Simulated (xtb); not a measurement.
# GFN1-xTB run of C3H7GaO (SMILES C=CO[CH2][GaH2])

Aim: the electronic atomisation energy of C3H7GaO at GFN1-xTB, from 5 runs. 

The results are computed with xtb 6.7.1.

1 further run of the same task is left out (set aside as unsound or not needed).

## 1. Starting point

C3H7GaO has 12 atoms, charge 0, and is taken as a singlet. As SMILES, `C=CO[CH2][GaH2]`. The shape comes from GFN2-xTB, which is rough for such elements, and wasn't checked as a minimum. This is one conformer, not always the lowest.

Bond lengths: C1–C2 1.320 Å, C2–O3 1.365 Å, O3–C4 1.480 Å, C4–Ga5 2.002 Å, C1–H6 1.073 Å, C1–H7 1.075 Å, C2–H8 1.083 Å, C4–H9 1.096 Å, C4–H10 1.096 Å, Ga5–H11 1.555 Å, Ga5–H12 1.557 Å. Some angles: C1–C2–O3 127.0°, C2–O3–C4 118.8°, O3–C4–Ga5 71.6°, C1–C2–H8 122.7°, O3–C2–H8 110.3°, C2–C1–H6 120.0°, C2–C1–H7 123.2°, O3–C4–H9 109.1°, O3–C4–H10 109.1°, Ga5–C4–H9 124.5°.

## 2. Energy and forces at GFN1-xTB

xtb.inp reads:

```
$chrg 0
$spin 0
$end
```

coord reads:

```
$coord angs
    -0.9405400     0.7656900     1.7052800  C
    -0.8440500    -0.3315600     0.9770800  C
    -0.0966700    -0.5055800    -0.1517900  O
     0.7077000     0.6299400    -0.6571500  C
     0.9995400    -0.9404200    -1.8647900  Ga
    -1.5669700     0.7782800     2.5766900  H
    -0.4159500     1.6747100     1.4721600  H
    -1.3764800    -1.2429800     1.2182400  H
     0.0403300     1.4697200    -0.8802000  H
     1.4169600     0.9390300     0.1186300  H
    -0.0140100    -1.2433400    -3.0050700  H
     2.0901400    -1.9934900    -1.5090700  H
$end
```

Run with:

```sh
$ xtb coord --gfn1 --grad --input xtb.inp > out.txt 2> xtb.err
```

The program printed:

```text
* xtb version 6.7.1
[...]
[WARNING] Please study the warnings concerning your input carefully
-1- prog_main_parseArguments: The use of '--gfn1' is discouraged, please use '--gfn 1' next time
########################################################################
[...]
          :  # basis functions                  40          :
[...]
          :  # electrons                        28          :
[...]
          :  Hamiltonian                  GFN1-xTB          :
[...]
          :  net charge                          0          :
          :  unpaired electrons                  0          :
[...]
   *** convergence criteria satisfied after 10 iterations ***
[...]
         ::                     SUMMARY                     ::
         :::::::::::::::::::::::::::::::::::::::::::::::::::::
         :: total energy             -16.083656315121 Eh    ::
         :: gradient norm              0.020532715761 Eh/a0 ::
         :: HOMO-LUMO gap              5.094351727664 eV    ::
         ::.................................................::
         :: SCC energy               -16.252890698043 Eh    ::
         :: -> electrostatic           0.028344534884 Eh    ::
         :: repulsion energy           0.172990173763 Eh    ::
         :: dispersion energy         -0.003755790841 Eh    ::
         :: halogen bond corr.         0.000000000000 Eh    ::
         :: add. restraining           0.000000000000 Eh    ::
         :: total charge              -0.000000000000 e     ::
         :::::::::::::::::::::::::::::::::::::::::::::::::::::
[...]
        14        2.0000           -0.4117797             -11.2051 (HOMO)
        15                         -0.2245657              -6.1107 (LUMO)
[...]
     #   Z sym  total        # sym  WBO       # sym  WBO       # sym  WBO
 ---------------------------------------------------------------------------
     1   6      3.977 --     2      1.894     6      0.978     7      0.972
                             3      0.108
     2   6      3.907 --     1      1.894     3      1.007     8      0.960
     3   8      2.342 --     2      1.007     4      0.835     5      0.355
                             1      0.108
     4   6      3.713 --     9      0.964    10      0.964     3      0.835
                             5      0.807
     5  31      3.000 --    11      0.881    12      0.880     4      0.807
                             3      0.355
     6   1      1.003 --     1      0.978
     7   1      1.003 --     1      0.972
     8   1      1.007 --     2      0.960
     9   1      1.006 --     4      0.964
[...]
          | TOTAL ENERGY              -16.083656315121 Eh   |
          | GRADIENT NORM               0.020532715761 Eh/α |
          | HOMO-LUMO GAP               5.094351727664 eV   |
           -------------------------------------------------
[...]
```

Standard error:

```text
normal termination of xtb
```

Run time: 0.022 s. Hardware: 1 thread of Arm Neoverse V2, shared host.

## 3. The C atom: the energy at GFN1-xTB

coord reads:

```
$coord angs
     0.0000000     0.0000000     0.0000000  C
$end
```

Run the same way, it converges to -1.73932 Eh (log not shown).

## 4. The Ga atom: a single-point energy at GFN1-xTB

xcontrol reads:

```
$chrg 0
$spin 1
$end
```

geom.xyz reads:

```xyz
1
Ga
Ga     0.000000     0.000000     0.000000
```

Run the same way, it converges to -1.15596 Eh (log not shown).

## 5. The H atom: the energy at GFN1-xTB

start.xyz reads:

```xyz
1

H      0.00000     0.00000     0.00000
```

Run the same way, it converges to -0.40143 Eh (log not shown).

## 6. The O atom: a single-point energy at GFN1-xTB

xtb.inp reads:

```
$chrg 0
$spin 2
$end
```

struc.xyz reads:

```xyz
1

O      0.00000000     0.00000000     0.00000000
```

Run the same way, it converges to -4.35084 Eh (log not shown).

## 7. Results

Level: GFN1-xTB.

| quantity | value |
| --- | --- |
| molecule: total energy | -16.08366 Eh |
| molecule: dipole moment | 1.64 D |
| molecule: HOMO energy | -11.21 eV |
| molecule: LUMO energy | -6.11 eV |
| molecule: HOMO–LUMO gap | 5.09 eV |
| molecule: dispersion energy | -9.86 kJ/mol |
| molecule: largest force on an atom | 0.550 eV/Å |
| C atom: total energy | -1.73932 Eh |
| C atom: dipole moment | 0.00 D |
| C atom: HOMO energy (partly filled) | -10.05 eV |
| C atom: LUMO energy | -10.05 eV |
| Ga atom: total energy | -1.15596 Eh |
| Ga atom: dipole moment | 0.00 D |
| Ga atom: HOMO energy (partly filled) | -4.86 eV |
| Ga atom: LUMO energy | -4.86 eV |
| H atom: total energy | -0.40143 Eh |
| H atom: dipole moment | 0.00 D |
| H atom: HOMO energy (partly filled) | -10.92 eV |
| O atom: total energy | -4.35084 Eh |
| O atom: dipole moment | 0.00 D |
| O atom: HOMO energy (partly filled) | -17.89 eV |
| electronic atomisation energy | 69.359 eV |

**Reading.** The method runs without spin polarisation, so open shells lack the exchange term that lowers high spin: such energies come out too high. The largest force (molecule) is 0.55 eV/Å: the shape isn't a stationary point for this species at this level. Taking the molecule apart into free atoms costs 69.36 eV (1599 kcal/mol), before zero-point energy and without spin-orbit coupling. Tight-binding and semi-empirical models aren't fitted to free atoms, so this value can be far from the true one.
